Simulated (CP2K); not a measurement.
# C2H5N2Si− (SMILES CN[SiH-]C#N): GFN2-xTB, part 2 of 2

CP2K 2026.2.

### Step 3. The distorted shape, same level

Contents of molecule.xyz:

```xyz
10

C     -1.037297    -1.298469     0.847710
N     -0.378667    -0.151579     1.391190
Si     1.141430     1.072420    -0.009930
C      0.071320     1.535220    -1.440980
N     -0.453820     2.147080    -2.279930
H     -1.825357    -1.671229     1.523710
H     -0.364657    -2.155179     0.630740
H     -1.507807    -1.004459    -0.092580
H      0.028363    -0.366149     2.294160
H      1.961840    -0.011690    -0.684530
```

Contents of job.py:

```python
import numpy as np
from ase.io import read
from ase.calculators.cp2k import CP2K

atoms = read("molecule.xyz")
atoms.set_cell([13.8, 14.3, 14.6])
atoms.center()
template = """
&FORCE_EVAL
  METHOD QS
  &DFT
    CHARGE -1
    &QS
      METHOD XTB
      EPS_DEFAULT 1.0E-10
      &XTB
        GFN_TYPE TBLITE
        &TBLITE
          METHOD GFN2
        &END TBLITE
        CHECK_ATOMIC_CHARGES F
      &END XTB
    &END QS
    &POISSON
      PERIODIC NONE
      POISSON_SOLVER ANALYTIC
    &END POISSON
    &SCF
      SCF_GUESS ATOMIC
      EPS_SCF 1.0E-07
      MAX_SCF 150
      ADDED_MOS 4
      &DIAGONALIZATION
        ALGORITHM STANDARD
      &END DIAGONALIZATION
      &MIXING
        METHOD DIRECT_P_MIXING
        ALPHA 0.4
      &END MIXING
      &SMEAR ON
        METHOD FERMI_DIRAC
        ELECTRONIC_TEMPERATURE [K] 300
      &END SMEAR
    &END SCF
    &PRINT
      &MOMENTS
        PERIODIC F
        REFERENCE COM
        MAX_MOMENT 1
      &END MOMENTS
      &MO ON
        ENERGIES T
        OCCUPATION_NUMBERS T
        NDIGITS 6
        &EACH
          QS_SCF 0
        &END EACH
        ADD_LAST NUMERIC
      &END MO
      &HIRSHFELD OFF
      &END HIRSHFELD
    &END PRINT
  &END DFT
  &SUBSYS
  &END SUBSYS
&END FORCE_EVAL
"""
calc = CP2K(command="cp2k.psmp -s", label="job", inp=template, basis_set=None, basis_set_file=None, potential_file=None, pseudo_potential=None, xc=None, cutoff=None, max_scf=None, charge=None, uks=False,
            force_eval_method=None, print_level="LOW", poisson_solver=None, stress_tensor=False)
atoms.calc = calc
e = atoms.get_potential_energy()
f = atoms.get_forces()
print(f"energy = {e:.6f} eV")
print("forces (eV/angstrom):")
for s, v in zip(atoms.get_chemical_symbols(), f):
    print(f"{s:2s} {v[0]:10.5f} {v[1]:10.5f} {v[2]:10.5f}")
```

Launch:

```bash
OMP_NUM_THREADS=1 python job.py
```

Log:

```text
energy = -393.374678 eV
forces (eV/angstrom):
C     0.53967    0.47979    0.05558
N     0.51699    1.25727   -1.40692
Si   -1.02698   -1.01427    1.33255
C    -0.08358   -0.08098   -0.26319
N     0.06033   -0.04879    0.19225
H    -0.13999   -0.12018    0.06640
H     0.02182   -0.27708   -0.07067
H    -0.05477   -0.02112   -0.06984
H     0.38898   -0.16985    0.10417
H    -0.22247   -0.00480    0.05967
```

job.out:

```text
CP2K| version string:                                       CP2K version 2026.2
 CP2K| Input file name                                                   job.inp

 GLOBAL| Basis set file name                                           BASIS_SET
 GLOBAL| Potential file name                                           POTENTIAL
 GLOBAL| Coordinate file name                                      __STD_INPUT__
 GLOBAL| Method name                                                        CP2K
 GLOBAL| Project name                                                        job
 GLOBAL| Run type                                                   ENERGY_FORCE
 GLOBAL| FFT library                                                       FFTW3
 GLOBAL| Diagonalization library                                       ScaLAPACK
 GLOBAL| Global print level                                                  LOW
 GLOBAL| Total number of message passing processes                             1
 GLOBAL| Number of threads for this process                                    1
 GLOBAL| CPU model name                          Intel(R) Xeon(R) Platinum 8488C

 GENERATE|  Preliminary Number of Bonds generated:                             0
 GENERATE|  Achieved consistency in connectivity generation.

 *** WARNING in qs_kind_types.F:2330 :: Information provided in the input ***
 *** file regarding BASIS for KIND <C> will be ignored!                   ***

 *** WARNING in qs_kind_types.F:2330 :: Information provided in the input ***
 *** file regarding BASIS for KIND <N> will be ignored!                   ***

 *** WARNING in qs_kind_types.F:2330 :: Information provided in the input ***
 *** file regarding BASIS for KIND <Si> will be ignored!                  ***

 *** WARNING in qs_kind_types.F:2330 :: Information provided in the input ***
 *** file regarding BASIS for KIND <H> will be ignored!                   ***

                  #####   #####        #     #   #     #       #
                 #     # #     #      #    ##### #     #   # #####  ####
                 #     # #           #       #   ###   #       #   #    #
                 #     #  #####     #        #   #  #  #   #   #   ######
                 #   # #       #   #         #   #   # #   #   #   #
                 #    #  #     #  #          #   #  #  # # #   #    #   #
                  #### #  #####  #           #   ###   ##  #   #     ###

                                   GFN2-xTB
                                 Version 0.0

 TOTAL NUMBERS AND MAXIMUM NUMBERS

  Total number of            - Atomic kinds:                                   4
                             - Atoms:                                         10
                             - Shell sets:                                    16
                             - Shells:                                        16
                             - Primitive Cartesian functions:                 58
                             - Cartesian basis functions:                     31
                             - Spherical basis functions:                     30

  Maximum angular momentum of the orbital basis functions:                     2

 SCF PARAMETERS         Density guess:                                    ATOMIC
                        --------------------------------------------------------
                        max_scf:                                             150
                        max_scf_history:                                       0
                        max_diis:                                              4
                        --------------------------------------------------------
                        eps_scf:                                        1.00E-07
                        eps_scf_history:                                0.00E+00
                        eps_diis:                                       1.00E-01
                        eps_eigval:                                     1.00E-05
                        --------------------------------------------------------
                        level_shift [a.u.]:                             0.000000
                        added MOs                                        16    0
                        --------------------------------------------------------
                        Mixing method:                           DIRECT_P_MIXING
                        --------------------------------------------------------
                        Smear method:                                FERMI_DIRAC
                        Electronic temperature [K]:                        300.0
                        Electronic temperature [a.u.]:                  9.50E-04
                        Accuracy threshold:                             1.00E-10
                        --------------------------------------------------------
                        No outer SCF

 Extrapolation method: initial_guess

 Number of electrons:                                                         28
 Number of occupied orbitals:                                                 15
 Number of molecular orbitals:                                                30

 Number of orbital functions:                                                 30
 Number of independent orbital functions:                                     30

 SCF WAVEFUNCTION OPTIMIZATION

  Step     Update method      Time    Convergence         Total energy    Change
  ------------------------------------------------------------------------------
     1 TBLite/Diag 0.40E+00    0.0     1.48190942        -8.7399242264 -8.74E+00
     2 TBLite/Diag 0.40E+00    0.0     1.60851466       -11.2246875464 -2.48E+00
     3 TBLite/Diag 0.40E+00    0.0     1.16165320       -13.9775291644 -2.75E+00
     4 TBLite/Diag 0.40E+00    0.0     0.19967418       -14.2632101709 -2.86E-01
     5 TBLite/Diag 0.40E+00    0.0     0.05077562       -14.3133055648 -5.01E-02
     6 TBLite/Diag 0.40E+00    0.0     0.09111133       -14.4089504869 -9.56E-02
     7 TBLite/Diag 0.40E+00    0.0     0.02114271       -14.4126250169 -3.67E-03
     8 TBLite/Diag 0.40E+00    0.0     0.06409903       -14.4468213436 -3.42E-02
     9 TBLite/Diag 0.40E+00    0.0     0.03799936       -14.4547207563 -7.90E-03
    10 TBLite/Diag 0.40E+00    0.0     0.12241964       -14.4486986505  6.02E-03
    11 TBLite/Diag 0.40E+00    0.0     0.04625466       -14.4543246483 -5.63E-03
    12 TBLite/Diag 0.40E+00    0.0     0.03602532       -14.4562080714 -1.88E-03
    13 TBLite/Diag 0.40E+00    0.0     0.01683217       -14.4557374472  4.71E-04
    14 TBLite/Diag 0.40E+00    0.0     0.01580318       -14.4562112727 -4.74E-04
    15 TBLite/Diag 0.40E+00    0.0     0.00422272       -14.4562498293 -3.86E-05
    16 TBLite/Diag 0.40E+00    0.0     0.00172795       -14.4562539734 -4.14E-06
    17 TBLite/Diag 0.40E+00    0.0     0.00011210       -14.4562540235 -5.01E-08
    18 TBLite/Diag 0.40E+00    0.0     0.00008135       -14.4562540472 -2.37E-08
    19 TBLite/Diag 0.40E+00    0.0     0.00010224       -14.4562540636 -1.63E-08
    20 TBLite/Diag 0.40E+00    0.0     0.00008509       -14.4562540605  3.04E-09
    21 TBLite/Diag 0.40E+00    0.0     0.00003940       -14.4562540641 -3.58E-09
    22 TBLite/Diag 0.40E+00    0.0     0.00001704       -14.4562540647 -5.61E-10
    23 TBLite/Diag 0.40E+00    0.0     0.00000612       -14.4562540647 -6.76E-11
    24 TBLite/Diag 0.40E+00    0.0     0.00000215       -14.4562540647 -5.08E-12
    25 TBLite/Diag 0.40E+00    0.0     0.00000008       -14.4562540647  3.55E-15

  *** SCF run converged in    25 steps ***

  Core Hamiltonian energy:                                    -14.80416055096448
  Repulsive potential energy:                                   0.19070687863543
  Electrostatic energy:                                         0.16439312815162
  Self-consistent dispersion energy:                           -0.00720231911840
  Non-self consistent dispersion energy:                        0.00000879855989
  Correction for halogen bonding:                               0.00000000000000
  Electronic entropic energy:                                  -0.00000000000000
  Fermi energy:                                                -0.08339782328139

  Total energy:                                               -14.45625406473594
  Total energy (extrapolated to T->0):                        -14.45625406473594

 TB_DIPOLE| Dipole type                                             non-periodic
 TB_DIPOLE| Ref. Point [Bohr]      13.06712677      14.75438014      13.42313450
 TB_DIPOLE| Moment [a.u.]           0.74010248       0.42734717       0.27536966
 TB_DIPOLE| Moment [Debye]          1.88115269       1.08620805       0.69991979
 TB_DIPOLE| Derivative [a.u.]       0.00000000       0.00000000       0.00000000

 MO| EIGENVALUES AND OCCUPATION NUMBERS
 MO|
 MO|  Index      Eigenvalue [a.u.]        Eigenvalue [eV]             Occupation
 MO|      1              -0.452998             -12.326709               2.000000
 MO|      2              -0.432241             -11.761875               2.000000
 MO|      3              -0.422402             -11.494147               2.000000
 MO|      4              -0.368614             -10.030485               2.000000
 MO|      5              -0.328534              -8.939875               2.000000
 MO|      6              -0.321695              -8.753771               2.000000
 MO|      7              -0.280985              -7.645999               2.000000
 MO|      8              -0.275806              -7.505056               2.000000
 MO|      9              -0.268021              -7.293222               2.000000
 MO|     10              -0.266584              -7.254112               2.000000
 MO|     11              -0.204238              -5.557605               2.000000
 MO|     12              -0.180020              -4.898582               2.000000
 MO|     13              -0.133279              -3.626707               2.000000
 MO|     14              -0.116451              -3.168785               2.000000
 MO|     15              -0.051069              -1.389656               0.000000
 MO|     16              -0.028357              -0.771646               0.000000
 MO|     17               0.017678               0.481042               0.000000
 MO|     18               0.045859               1.247876               0.000000
 MO|     19               0.119381               3.248531               0.000000
 MO|     20               0.168210               4.577233               0.000000
 MO|     21               0.205310               5.586780               0.000000
 MO|     22               0.237239               6.455589               0.000000
 MO|     23               0.301651               8.208349               0.000000
 MO|     24               0.320118               8.710841               0.000000
 MO|     25               0.350612               9.540639               0.000000
 MO|     26               0.362817               9.872762               0.000000
 MO|     27               0.441806              12.022151               0.000000
 MO|     28               0.596873              16.241744               0.000000
 MO|     29               0.800279              21.776686               0.000000
 MO|     30               1.191199              32.414167               0.000000
 MO| Sum:                                                              28.000000
 MO| E(Fermi):           -0.083398 a.u.         -2.269370 eV

 ENERGY| Total FORCE_EVAL ( QS ) energy [hartree]            -14.456254064735937

 -------------------------------------------------------------------------------
 -                                                                             -
 -                                T I M I N G                                  -
 -                                                                             -
 -------------------------------------------------------------------------------
 SUBROUTINE                       CALLS  ASD         SELF TIME        TOTAL TIME
                                MAXIMUM       AVERAGE  MAXIMUM  AVERAGE  MAXIMUM
 CP2K                                 1  1.0    0.080    0.080    0.246    0.246
 qs_forces                            1  2.0    0.000    0.000    0.143    0.143
 qs_energies                          1  3.0    0.000    0.000    0.135    0.135
 scf_env_do_scf                       1  4.0    0.000    0.000    0.125    0.125
 scf_env_do_scf_inner_loop           25  5.0    0.011    0.011    0.125    0.125
 qs_scf_new_mos                      25  6.0    0.001    0.001    0.090    0.090
 cp_dbcsr_plus_fm_fm_t               27  7.9    0.001    0.001    0.045    0.045
 calculate_dm_sparse                 26  7.0    0.000    0.000    0.044    0.044
 dbcsr_multiply_generic              27  8.9    0.002    0.002    0.032    0.032
 copy_dbcsr_to_fm                    51  7.4    0.001    0.001    0.024    0.024
 dbcsr_complete_redistribute        105  9.2    0.008    0.008    0.020    0.020
 rebuild_ks_matrix                   26  6.9    0.000    0.000    0.018    0.018
 make_m2s                            54  9.9    0.001    0.001    0.018    0.018
 build_tblite_ks_matrix              26  7.9    0.017    0.017    0.018    0.018
 eigensolver                         26  7.0    0.001    0.001    0.017    0.017
 -------------------------------------------------------------------------------

 -------------------------------------------------------------------------------
```

Run time: 2 s. Hardware: 1 thread of Intel Xeon Platinum 8488C (Sapphire Rapids), shared host; peak memory 0.19 GiB.

### Step 4. Summary of results

This closing draws on all 2 parts.

Level: GFN2-xTB.

| quantity | value |
| --- | --- |
| first shape: total energy | -14.50194 Eh |
| first shape: HOMO energy | -2.59 eV |
| first shape: LUMO energy | -0.25 eV |
| first shape: HOMO–LUMO gap | 2.33 eV |
| distorted shape: total energy | -14.45625 Eh |
| distorted shape: HOMO energy | -3.17 eV |
| distorted shape: LUMO energy | -1.39 eV |
| distorted shape: HOMO–LUMO gap | 1.78 eV |
| energy change with the N2–Si3 bond stretched from 1.780 to 2.402 Å | 1.243 eV |

With the N2–Si3 bond stretched from 1.780 to 2.402 Å the energy rises by 1.24 eV (29 kcal/mol). 
